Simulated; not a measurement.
# B: a trial structure relaxed

Where does this trial cell of B go when cell and atoms are let free?

Program: an electronic-structure code. Level of theory: DFT PBE, scalar-relativistic, plane waves, PAW. These are calculated values, not measurements.

**1. The structure to begin with**

The structure is tetragonal, space group I4_1md (No. 109). Conventional cell: a = 4.909 Å, b = 4.909 Å, c = 6.788 Å, α = 90.00°, β = 90.00°, γ = 90.00°. Around B (site symmetry 1) lie 5 B at 1.71 to 1.77 Å. B (site symmetry m) has 5 B at 1.71 to 1.73 Å as nearest neighbours.

Structure file:

```cif
data_structure
_symmetry_space_group_name_H-M 'P 1'
_symmetry_Int_Tables_number 1
_cell_length_a 4.8546
_cell_length_b 4.8546
_cell_length_c 4.8546
_cell_angle_alpha 119.263
_cell_angle_beta 119.263
_cell_angle_gamma 91.281
_cell_volume 81.78
loop_
_atom_site_label
_atom_site_type_symbol
_atom_site_fract_x
_atom_site_fract_y
_atom_site_fract_z
_atom_site_occupancy
B1 B 0.82363 0.39791 0.92678 1
B2 B 0.47113 0.89685 0.07322 1
B3 B 0.14791 0.72113 0.07428 1
B4 B 0.64685 0.07363 0.92572 1
B5 B 0.47113 0.39791 0.57428 1
B6 B 0.82363 0.89685 0.42572 1
B7 B 0.64685 0.72113 0.57322 1
B8 B 0.14791 0.07363 0.42678 1
B9 B 0.64641 0.32266 0.32375 1
B10 B 0.99891 0.32266 0.67625 1
B11 B 0.07266 0.24891 0.17625 1
B12 B 0.07266 0.89641 0.82375 1
```

Recipe of the guess: 5-connected net of one element (I4_1md, No. 109). Its size is a rough estimate.

**2. The guess as it stands, on a coarse mesh**

The input, input.yaml:

```yaml
crystal:
  lattice:
    - [-2.45429505, 2.45429505, 3.39413886]
    - [2.45429505, -2.45429505, 3.39413886]
    - [2.45429505, 2.45429505, -3.39413886]
  atoms:
    - { symbol: B, position: [0.82363156, 0.39790969, 0.92678269] }
    - { symbol: B, position: [0.471127, 0.89684887, 0.07321731] }
    - { symbol: B, position: [0.14790969, 0.721127, 0.07427814] }
    - { symbol: B, position: [0.64684887, 0.07363156, 0.92572186] }
    - { symbol: B, position: [0.471127, 0.39790969, 0.57427814] }
    - { symbol: B, position: [0.82363156, 0.89684887, 0.42572186] }
    - { symbol: B, position: [0.64684887, 0.721127, 0.57321731] }
    - { symbol: B, position: [0.14790969, 0.07363156, 0.42678269] }
    - { symbol: B, position: [0.64640938, 0.32266208, 0.3237473] }
    - { symbol: B, position: [0.99891478, 0.32266208, 0.6762527] }
    - { symbol: B, position: [0.07266208, 0.24891478, 0.1762527] }
    - { symbol: B, position: [0.07266208, 0.89640938, 0.8237473] }
basis:
  ecutwfc: 420
kpoints:
  mp_grid: { grid: [6, 6, 6] }
hamiltonian:
  xc: pbe
scf:
  occupations: { method: gaussian, width: 0.1 }
  lower_state_search: "off"
output:
  forces: true
  stress: true
  eigenvalues: true
```

Command:

```
$ dft run input.yaml --threads 1 --pin off --max-ram 2560MiB --backend cpu --events-out ev --progress --plain --runs-dir out
```

Output (excerpt; [...] marks lines left out):

```text
[...]
SCF converged after 6 iterations
Free energy (F): -1858.477453 eV
[...]
E sigma→0 (E₀):  -1858.468308 eV
Entropy (-TS):   -0.018289 eV (-1.524 meV/atom)
Fermi energy:    10.631331 eV
[...]
--- Forces (eV/Å), atoms counted from 1 ---
  atom   1  B      0.79658144    -0.10096715    -0.05630446
  atom   2  B     -0.79658144     0.10096715    -0.05630446
  atom   3  B      0.10096715     0.79658144    -0.05630446
  atom   4  B     -0.10096715    -0.79658144    -0.05630446
  atom   5  B      0.79658144     0.10096715    -0.05630446
  atom   6  B     -0.79658144    -0.10096715    -0.05630446
  atom   7  B      0.10096715    -0.79658144    -0.05630446
  atom   8  B     -0.10096715     0.79658144    -0.05630446
[...]
--- Stress (GPa, compression-positive) ---
       20.139835       0.000000       0.000000
        0.000000      20.139835       0.000000
        0.000000       0.000000      33.555522
  P = ⅓ Tr σ = 24.6117 GPa (246.117 kbar)
--- Band table (eV; the first three rows and the last of 30) ---
[...]
```

It took 5.9 s on 1 thread of Arm Neoverse V2, shared host; peak memory 0.31 GiB.

The probe gives pressure 24.6 GPa, largest force 0.80 eV/Å, gap on this mesh none (metal). A guess like this is first relaxed loosely on the coarse mesh.

**3. Rough relaxation on the coarse mesh**

Edit input.yaml of step 2 so:

```diff
@@ -31 +31,6 @@
   eigenvalues: true
+relax:
+  adjacent_minimum: "off"
+  f_tol: 0.04
+  max_steps: 70
+  cell: { stress_tol: 0.4 }
```

Command:

```
$ dft run input.yaml --threads 1 --pin off --max-ram 2560MiB --backend cpu --events-out ev --progress --plain --runs-dir out
```

Output:

```text
Warning: RAYON_NUM_THREADS=1 ignored (pool sized by the plan → 1); use --threads N
Engine: dft, aarch64-unknown-linux-gnu
Pseudopotentials: kind: paw
Pseudopotential: B, paw, valence charge 3, recommended cutoff 420 eV (normal), B.paw
Functional definition: PBE
  parameter kappa = 0.804
  parameter beta = 0.06672455060314922
  exchange = pbe_x(kappa = kappa, mu = beta*pi^2/3)
  correlation = pbe_c(beta = beta)
Crystal: 12 atoms, lattice volume = 81.779 Å³
Basis set: ecut = 420 eV, 1575 PW (Γ), exchange–correlation on 72×72×72 points (8 copies of the dense FFT grid, shifted against one another)
Bands: 30, of which v1, the nominal top of the filled ones, is band 18 counted from 1 (17 counted from 0)
Symmetry: 8 space group operations
Space group: I41md (ITA 109), of the structure as read, at distance tolerance 4.3e-5 Å
k-points: 30 of 216 (time reversal used)
Non-local potential: B, projectors of the file, l = 0: 2, l = 1: 2, l = 2: 1
PAW form: soft (Blöchl's): semilocal exchange-correlation on the pseudo side does not see the compensation charge
PAW one-centre angular grid: B, 110 points (default); XC on 64 Gauss nodes
Initial density: superposition of atomic densities (neutral atoms: chi_scale 0, normalization atom), corrected by the library's trained network
Initial wavefunctions: pseudopotential atomic-orbital guess
Functional: x = pbe(κ = 0.804, μ = 0.2195149727645171), c = pbe(β = 0.06672455060314922)
SCF iter   1: F=—  HF=-1858.508288 eV  |F-HF|=—  |Δ(HF+E_count)|=         —  Δρ=1.10e-2  dr2=1.27e-1  ethr=1.77e-3  ⟨swp⟩=5.8  Hψ=4449  notcnv=0  defer=27
preconditioner: auto → Kerker (q_TF=auto, 2.380 Å⁻¹)  [metal: Δε(μ)=0.068 eV  Ē_g=11.122 eV  σ=0.100 eV  W_gap=0.36  n_scr=14 (ndim 8)  ℏωp=24.6 eV  f_vac=0.000  D(μ)=3.40/eV (n_scr^D=26)]
SCF iter   2: F=—  HF=-1858.484700 eV  |F-HF|=—  |Δ(HF+E_count)|=   2.36e-2  Δρ=5.80e-3  dr2=2.89e-2  ethr=3.53e-4  ⟨swp⟩=1.0  Hψ=1140  notcnv=0  defer=43
SCF iter   3: F=—  HF=-1858.477620 eV  |F-HF|=—  |Δ(HF+E_count)|=   7.08e-3  Δρ=1.08e-3  dr2=8.98e-4  ethr=8.04e-5  ⟨swp⟩=2.0  Hψ=1314  notcnv=0  defer=43
SCF iter   4: F=—  HF=-1858.477449 eV  |F-HF|=—  |Δ(HF+E_count)|=   1.71e-4  Δρ=1.90e-4  dr2=3.02e-5  ethr=2.49e-6  ⟨swp⟩=2.0  Hψ=1314  notcnv=0  defer=43
SCF iter   5: F=—  HF=-1858.477452 eV  |F-HF|=—  |Δ(HF+E_count)|=   2.83e-6  Δρ=4.44e-5  dr2=1.60e-6  ethr=8.40e-8  ⟨swp⟩=2.0  Hψ=1240  notcnv=0  defer=43
SCF iter   6: F=-1858.477453 eV  HF=-1858.477453 eV  |F-HF|=7.73e-9  |Δ(HF+E_count)|=   5.76e-7  Δρ=7.19e-6  dr2=4.26e-8  ethr=2.78e-10  ⟨swp⟩=9.9  Hψ=4230  notcnv=0
SCF 1 converged in 6 iterations: F = -1858.477453 eV  dr2 = 4.26e-8
relax step   1: F+E_penalty+E_count = -1858.47745274 eV  Δ(F+E_penalty+E_count) = +0.000e0 eV  max|allowed force component| = 7.966e-1 eV/Å  Δτ_max = 0.0000 Å  P = +24.612 GPa  Ω = 81.779 Å³  (6 SCF iters, dr2 threshold 1.00e-7 eV, accepted)
Crystal: 12 atoms, lattice volume = 85.602 Å³
Basis set: ecut = 420 eV, 1687 PW (Γ), exchange–correlation on 72×72×72 points (8 copies of the dense FFT grid, shifted against one another)
Initial density: handed on by an earlier stage of this run
Initial wavefunctions: those handed on with the density
iter 1 solved again at ethr=3.16e-4 eV; its pass at ethr=3.10e-3 eV (dr2=1.14e-1 eV) is discarded
SCF iter   1: F=—  HF=-1859.095652 eV  |F-HF|=—  |Δ(HF+E_count)|=         —  Δρ=8.57e-3  dr2=1.13e-1  ethr=3.16e-4  ⟨swp⟩=2.0  Hψ=4787  notcnv=0
preconditioner: auto → Kerker (q_TF=auto, 2.362 Å⁻¹)  [metal: Δε(μ)=0.034 eV  Ē_g=10.740 eV  σ=0.100 eV  W_gap=0.19  n_scr=14 (ndim 8)  ℏωp=24.1 eV  f_vac=0.000  D(μ)=4.90/eV (n_scr^D=58)]
SCF iter   2: F=—  HF=-1859.072173 eV  |F-HF|=—  |Δ(HF+E_count)|=   2.35e-2  Δρ=4.84e-3  dr2=3.62e-2  ethr=3.15e-4  ⟨swp⟩=1.0  Hψ=900  notcnv=0
SCF iter   3: F=—  HF=-1859.060291 eV  |F-HF|=—  |Δ(HF+E_count)|=   1.19e-2  Δρ=9.02e-4  dr2=1.08e-3  ethr=1.01e-4  ⟨swp⟩=2.2  Hψ=1347  notcnv=0
SCF iter   4: F=—  HF=-1859.060259 eV  |F-HF|=—  |Δ(HF+E_count)|=   3.14e-5  Δρ=3.09e-4  dr2=8.79e-5  ethr=2.99e-6  ⟨swp⟩=2.0  Hψ=1426  notcnv=0
SCF iter   5: F=—  HF=-1859.060287 eV  |F-HF|=—  |Δ(HF+E_count)|=   2.72e-5  Δρ=5.75e-5  dr2=2.46e-6  ethr=2.44e-7  ⟨swp⟩=2.4  Hψ=1394  notcnv=0
SCF iter   6: F=-1859.060288 eV  HF=-1859.060288 eV  |F-HF|=6.63e-9  |Δ(HF+E_count)|=   1.61e-6  Δρ=1.22e-5  dr2=2.10e-7  ethr=3.33e-9  ⟨swp⟩=6.3  Hψ=4097  notcnv=0
SCF 2 converged in 6 iterations: F = -1859.060288 eV  dr2 = 2.10e-7
relax step   2: F+E_penalty+E_count = -1859.06028825 eV  Δ(F+E_penalty+E_count) = -5.828e-1 eV  max|allowed force component| = 6.354e-1 eV/Å  Δτ_max = 0.0212 Å  P = +11.351 GPa  Ω = 85.602 Å³  energy of the carried Pulay correction = -8.957e-3 eV  (6 SCF iters, dr2 threshold 1.20e-6 eV, accepted)
Crystal: 12 atoms, lattice volume = 89.109 Å³
Basis set: ecut = 420 eV, 1753 PW (Γ), exchange–correlation on 72×72×72 points (8 copies of the dense FFT grid, shifted against one another)
iter 1 solved again at ethr=1.52e-3 eV; its pass at ethr=3.10e-3 eV (dr2=5.47e-1 eV) is discarded
SCF iter   1: F=—  HF=-1859.893255 eV  |F-HF|=—  |Δ(HF+E_count)|=         —  Δρ=1.76e-2  dr2=5.48e-1  ethr=1.52e-3  ⟨swp⟩=1.8  Hψ=5171  notcnv=0
preconditioner: auto → Kerker (q_TF=auto, 2.346 Å⁻¹)  [metal: Δε(μ)=0.022 eV  Ē_g=10.360 eV  σ=0.100 eV  W_gap=0.12  n_scr=14 (ndim 8)  ℏωp=23.6 eV  f_vac=0.000  D(μ)=4.22/eV (n_scr^D=34)]
SCF iter   2: F=—  HF=-1859.790413 eV  |F-HF|=—  |Δ(HF+E_count)|=   1.03e-1  Δρ=9.03e-3  dr2=1.34e-1  ethr=1.52e-3  ⟨swp⟩=1.0  Hψ=902  notcnv=0
SCF iter   3: F=—  HF=-1859.750919 eV  |F-HF|=—  |Δ(HF+E_count)|=   3.95e-2  Δρ=1.71e-3  dr2=5.15e-3  ethr=3.73e-4  ⟨swp⟩=2.7  Hψ=1371  notcnv=0
SCF iter   4: F=—  HF=-1859.749827 eV  |F-HF|=—  |Δ(HF+E_count)|=   1.09e-3  Δρ=6.02e-4  dr2=3.33e-4  ethr=1.43e-5  ⟨swp⟩=2.2  Hψ=1365  notcnv=0
SCF iter   5: F=—  HF=-1859.749900 eV  |F-HF|=—  |Δ(HF+E_count)|=   7.31e-5  Δρ=9.22e-5  dr2=8.21e-6  ethr=9.25e-7  ⟨swp⟩=2.1  Hψ=1385  notcnv=0
SCF iter   6: F=-1859.749905 eV  HF=-1859.749905 eV  |F-HF|=1.04e-7  |Δ(HF+E_count)|=   4.60e-6  Δρ=1.62e-5  dr2=2.21e-7  ethr=3.33e-9  ⟨swp⟩=6.5  Hψ=4359  notcnv=0
SCF 3 converged in 6 iterations: F = -1859.749905 eV  dr2 = 2.21e-7
relax step   3: F+E_penalty+E_count = -1859.74990494 eV  Δ(F+E_penalty+E_count) = -6.896e-1 eV  max|allowed force component| = 7.605e-1 eV/Å  Δτ_max = 0.0794 Å  P = -2.671 GPa  Ω = 89.109 Å³  energy of the carried Pulay correction = -1.682e-2 eV  (6 SCF iters, dr2 threshold 1.20e-6 eV, accepted)
[... from here on, the SCF cycles and remarks between the steps are left out ...]
relax step   4: F+E_penalty+E_count = -1860.92833526 eV  Δ(F+E_penalty+E_count) = -1.178e0 eV  max|allowed force component| = 8.392e-1 eV/Å  Δτ_max = 0.1364 Å  P = -10.986 GPa  Ω = 89.534 Å³  energy of the carried Pulay correction = -1.775e-2 eV  (6 SCF iters, dr2 threshold 1.20e-6 eV, accepted)
relax step   5: F+E_penalty+E_count = -1861.42433171 eV  Δ(F+E_penalty+E_count) = -4.960e-1 eV  max|allowed force component| = 1.202e0 eV/Å  Δτ_max = 0.1340 Å  P = -9.469 GPa  Ω = 89.047 Å³  energy of the carried Pulay correction = -1.669e-2 eV  (6 SCF iters, dr2 threshold 1.20e-6 eV, accepted)
relax step   6: F+E_penalty+E_count = -1861.20706543 eV  Δ(F+E_penalty+E_count) = +2.173e-1 eV  max|allowed force component| = 3.302e0 eV/Å  Δτ_max = 0.2000 Å  P = +8.712 GPa  Ω = 83.978 Å³  energy of the carried Pulay correction = -5.202e-3 eV  (6 SCF iters, dr2 threshold 1.20e-6 eV, rejected (line search))
relax step   7: F+E_penalty+E_count = -1862.10763582 eV  Δ(F+E_penalty+E_count) = -6.833e-1 eV  max|allowed force component| = 2.867e-1 eV/Å  Δτ_max = 0.0762 Å  P = -6.173 GPa  Ω = 86.370 Å³  energy of the carried Pulay correction = -1.071e-2 eV  (8 SCF iters, accepted)
relax step   8: F+E_penalty+E_count = -1862.18118087 eV  Δ(F+E_penalty+E_count) = -7.355e-2 eV  max|allowed force component| = 4.466e-1 eV/Å  Δτ_max = 0.1000 Å  P = -0.449 GPa  Ω = 85.202 Å³  energy of the carried Pulay correction = -8.039e-3 eV  (5 SCF iters, dr2 threshold 1.20e-6 eV, accepted)
relax step   9: F+E_penalty+E_count = -1862.24594193 eV  Δ(F+E_penalty+E_count) = -6.476e-2 eV  max|allowed force component| = 9.535e-2 eV/Å  Δτ_max = 0.0519 Å  P = +1.075 GPa  Ω = 84.160 Å³  energy of the carried Pulay correction = -5.627e-3 eV  (5 SCF iters, dr2 threshold 1.20e-6 eV, accepted)
relax step  10: F+E_penalty+E_count = -1862.24863601 eV  Δ(F+E_penalty+E_count) = -2.694e-3 eV  max|allowed force component| = 6.773e-2 eV/Å  Δτ_max = 0.0096 Å  P = -0.278 GPa  Ω = 84.654 Å³  energy of the carried Pulay correction = -6.774e-3 eV  (5 SCF iters, dr2 threshold 1.20e-6 eV, accepted)
relax step  11: F+E_penalty+E_count = -1862.25005071 eV  Δ(F+E_penalty+E_count) = -1.415e-3 eV  max|allowed force component| = 1.433e-2 eV/Å  Δτ_max = 0.0091 Å  P = -0.106 GPa  Ω = 84.732 Å³  energy of the carried Pulay correction = -6.955e-3 eV  (5 SCF iters, dr2 threshold 7.09e-7 eV, accepted)
relax step  12: F+E_penalty+E_count = -1862.29710495 eV  Δ(F+E_penalty+E_count) = -4.705e-2 eV  max|allowed force component| = 1.685e-2 eV/Å  Δτ_max = 0.0000 Å  P = +0.291 GPa  Ω = 84.732 Å³  stress off target by 1.08e0 GPa  SCF on the basis re-selected at this cell (its energy is not comparable with the rows above)  (5 SCF iters)
relax step  13: F+E_penalty+E_count = -1862.29844811 eV  Δ(F+E_penalty+E_count) = -1.343e-3 eV  max|allowed force component| = 1.310e-2 eV/Å  Δτ_max = 0.0038 Å  P = +0.062 GPa  Ω = 84.898 Å³  energy of the carried Pulay correction = -3.026e-4 eV  (3 SCF iters, dr2 threshold 1.20e-6 eV, accepted)
iter 1 solved again at ethr=1.86e-8 eV; its pass at ethr=3.10e-3 eV (dr2=6.68e-6 eV) is discarded
SCF iter   1: F=—  HF=-1862.298789 eV  |F-HF|=—  |Δ(HF+E_count)|=         —  Δρ=4.16e-5  dr2=1.16e-6  ethr=1.86e-8  ⟨swp⟩=3.1  Hψ=6760  notcnv=0
preconditioner: auto → Kerker (q_TF=auto, 2.365 Å⁻¹)  [metal: Δε(μ)=0.020 eV  Ē_g=10.800 eV  σ=0.100 eV  W_gap=0.11  n_scr=14 (ndim 8)  ℏωp=24.2 eV  f_vac=0.000  D(μ)=2.04/eV (n_scr^D=14)]
SCF iter   2: F=—  HF=-1862.298787 eV  |F-HF|=—  |Δ(HF+E_count)|=   1.17e-6  Δρ=2.63e-5  dr2=5.15e-7  ethr=3.24e-9  ⟨swp⟩=1.0  Hψ=900  notcnv=0
SCF iter   3: F=-1862.298787 eV  HF=-1862.298787 eV  |F-HF|=2.49e-9  |Δ(HF+E_count)|=   7.75e-8  Δρ=2.99e-6  dr2=6.86e-9  ethr=2.13e-11  ⟨swp⟩=4.3  Hψ=4265  notcnv=0
SCF 14 converged in 3 iterations: F = -1862.298787 eV  dr2 = 6.86e-9
relax step  14: F+E_penalty+E_count = -1862.29878746 eV  Δ(F+E_penalty+E_count) = -3.393e-4 eV  max|allowed force component| = 1.306e-2 eV/Å  Δτ_max = 0.0000 Å  P = +0.061 GPa  Ω = 84.898 Å³  stress off target by 2.43e-1 GPa  SCF on the basis re-selected at this cell (its energy is not comparable with the rows above)  (3 SCF iters)
basis re-selected at this cell: Δ(F+E_penalty+E_count) = -3.393e-4 eV, ΔP = -0.001 GPa vs the last step (what re-selecting the basis moved, of the pressure what is left beyond the Pulay correction that the steps carried, after the strain that the cell walked since its last selection, with what the two solves' SCF thresholds leave and, on support functions, any second-order correction that the steps lacked; it is no measure of the basis error at this ecutwfc). This SCF's stress stands 2.43e-1 GPa from its target on what of the cell is left free (relax.cell.stress_tol is 4.00e-1 GPa) and its largest allowed force component is 1.31e-2 eV/Å (relax.f_tol is 4.00e-2 eV/Å): within both
SCF converged after 3 iterations
Free energy (F): -1862.298787 eV
Harris-Foulkes:  -1862.298787 eV  (|F-HF|=2.49e-9)
Internal energy: -1862.288594 eV  (E = F + TS)
E sigma→0 (E₀):  -1862.293691 eV
Entropy (-TS):   -0.010193 eV (-0.849 meV/atom)
Fermi energy:    9.943232 eV
--- Per-component energies (eV) ---
  E_band       = 127.606884
  E_kinetic    = 577.789318
  E_local      = -180.407516  (includes V_loc(G=0)·N_el)
  E_nonlocal   = 141.848246
  E_hartree    = 37.224305
  E_xc         = -382.884484
  E_vxc        = -454.320322  (∫ρ·V_xc dr)
  E_paw        = -942.843591  (= ΣΔE_a)
  E_vpaw       = -31.751765  (= ΣTr[D̂ρ^β])
  E_aug_tail   = -0.000028  (compensation charges beyond the density's cutoff)
  E_ewald      = -1113.014843
  E_smearing   = -0.010193  (= −TS)
  E_closure    = -0.000000  (closes the sum)
  Σ components = -1862.298787   (vs F -1862.298787, Δ=0.00e0)
--- Forces (eV/Å), atoms counted from 1 ---
  atom   1  B     -0.01306481     0.00744924     0.00332370
  atom   2  B      0.01306481    -0.00744924     0.00332370
  atom   3  B     -0.00744924    -0.01306481     0.00332370
  atom   4  B      0.00744924     0.01306481     0.00332370
  atom   5  B     -0.01306481    -0.00744924     0.00332370
  atom   6  B      0.01306481     0.00744924     0.00332370
  atom   7  B     -0.00744924     0.01306481     0.00332370
  atom   8  B      0.00744924    -0.01306481     0.00332370
  atom   9  B      0.00000000    -0.00584091    -0.00664863
  atom  10  B     -0.00000000     0.00584091    -0.00664863
  atom  11  B      0.00584091    -0.00000000    -0.00664863
  atom  12  B     -0.00584091     0.00000000    -0.00664863
  max |Σ_I F_I| component: 4.94e-6 eV/Å
--- Stress (GPa, compression-positive) ---
       -0.030052       0.000000       0.000000
        0.000000      -0.030052       0.000000
        0.000000       0.000000       0.243470
  P = ⅓ Tr σ = 0.0611 GPa (0.611 kbar)
--- Band table (eV; the first three rows and the last of 30) ---
  k-point 0: bands = ["-5.7269", "0.6943", "0.6943", "0.7138", "1.2830", "1.2830", "1.5819", "1.8654", "2.4979", "2.5100", "3.2404", "3.4619", "4.9393", "4.9393", "6.9557", "7.5280", "9.6166", "9.6166", "12.1610", "14.0121", "14.0121", "14.1724", "14.6191", "14.6191", "15.9235", "15.9235", "16.4394", "17.1681", "18.2166", "18.4044"]
  k-point 1: bands = ["-5.4234", "-0.2564", "-0.2310", "0.0851", "0.2228", "1.5660", "1.6615", "2.4276", "3.0830", "3.7736", "3.9153", "4.2342", "5.1589", "5.2455", "6.9593", "8.4957", "8.7085", "10.0019", "11.4221", "13.1409", "13.2596", "14.1848", "14.4028", "14.6013", "15.1024", "15.3289", "16.8509", "17.0436", "18.0158", "18.1960"]
  k-point 2: bands = ["-4.5184", "-1.3041", "-1.0127", "-0.7362", "-0.6446", "-0.5529", "2.4601", "3.2524", "4.8638", "5.2522", "5.4724", "5.9405", "6.2242", "6.2473", "6.4999", "6.7268", "9.7946", "10.4083", "10.8304", "11.6179", "12.0943", "12.9986", "13.5958", "13.9305", "14.8485", "14.9763", "15.3476", "15.8291", "16.2159", "17.8760"]
  k-point 29: bands = ["-3.8385", "-3.8385", "-0.7333", "-0.7333", "0.1833", "0.1833", "4.7628", "4.7628", "4.9245", "4.9245", "5.7558", "5.7558", "6.3011", "6.3011", "7.2419", "7.2419", "7.9952", "7.9952", "8.3295", "8.3295", "10.5799", "10.5799", "14.6186", "14.6186", "15.9608", "15.9608", "17.9989", "17.9989", "18.9048", "18.9048"]
--- Relaxed structure (12 steps of the walk, 11 accepted, 2 SCFs on fresh bases) ---
  F+E_penalty+E_count = -1862.29878746 eV   max|allowed force component| = 1.306e-2 eV/Å   (the final SCF, on the basis selected at the relaxed cell)
  cell:  # Å, volume = 84.8985 Å³
    - [-2.3180465344626526, 2.3180465344626526, 3.949986541299452]
    - [2.3180465344626526, -2.3180465344626526, 3.949986541299452]
    - [2.3180465344626526, 2.3180465344626526, -3.949986541299452]
  atoms:
    - { symbol: B, position: [0.8840222300405812, 0.48295085964743123, 1.0341674695138394] }
    - { symbol: B, position: [0.4487833901335921, 0.8498547605267421, -0.03416746951383931] }
    - { symbol: B, position: [0.23295085964743148, 0.698783390133592, 0.09892862960684998] }
    - { symbol: B, position: [0.5998547605267418, 0.13402223004058117, 0.9010713703931501] }
    - { symbol: B, position: [0.4487833901335919, 0.4829508596474314, 0.5989286296068501] }
    - { symbol: B, position: [0.8840222300405816, 0.8498547605267421, 0.4010713703931501] }
    - { symbol: B, position: [0.599854760526742, 0.698783390133592, 0.46583253048616063] }
    - { symbol: B, position: [0.2329508596474314, 0.13402223004058123, 0.5341674695138394] }
    - { symbol: B, position: [0.5922926893797897, 0.28461501982582693, 0.3076776695539628] }
    - { symbol: B, position: [0.9769373502718638, 0.2846150198258269, 0.692322330446037] }
    - { symbol: B, position: [0.03461501982582682, 0.22693735027186385, 0.19232233044603708] }
    - { symbol: B, position: [0.03461501982582682, 0.8422926893797896, 0.8076776695539628] }
```

It took 100 s on 1 thread of Arm Neoverse V2, shared host; peak memory 0.34 GiB.

Step by step:

| step | energy from step 1 (eV/cell) | largest force component (eV/Å) | pressure (GPa) | volume (Å³) |
| --- | --- | --- | --- | --- |
| 1 | 0.0000 | 0.7966 | 24.61 | 81.78 |
| 2 | -0.5828 | 0.6354 | 11.35 | 85.60 |
| 3 | -1.2725 | 0.7605 | -2.67 | 89.11 |
| 4 | -2.4509 | 0.8392 | -10.99 | 89.53 |
| 5 | -2.9469 | 1.2016 | -9.47 | 89.05 |
| 6 | -2.7296 | 3.3022 | 8.71 | 83.98 |
| 7 | -3.6302 | 0.2867 | -6.17 | 86.37 |
| 8 | -3.7037 | 0.4466 | -0.45 | 85.20 |
| 9 | -3.7685 | 0.0953 | 1.08 | 84.16 |
| 10 | -3.7712 | 0.0677 | -0.28 | 84.65 |
| 11 | -3.7726 | 0.0143 | -0.11 | 84.73 |
| 12 | -3.8197 | 0.0169 | 0.29 | 84.73 |
| 13 | -3.8210 | 0.0131 | 0.06 | 84.90 |
| 14 | -3.8213 | 0.0131 | 0.06 | 84.90 |

Step 1 is the start. Steps 12, 14 each repeat the geometry before them on a plane-wave basis chosen anew, so the energy can jump there without any move. Step 6 was tried and not accepted.

Lengths and angles in the start's conventional setting:

|  | before | after | change |
| --- | --- | --- | --- |
| a (Å) | 4.909 | 4.636 | -5.6 % |
| b (Å) | 4.909 | 4.636 | -5.6 % |
| c (Å) | 6.788 | 7.900 | +16.4 % |
| volume (Å³/atom) | 6.81 | 7.07 | +3.8 % |
| shortest distance (Å) | 1.708 | 1.701 | -0.4 % |
| space group (0.01 Å) | I4_1md | I4_1md | same |

Forces and stress were held to the start's 8 operations: a distortion of lower symmetry was not tested.

[end of part 1 of 3]
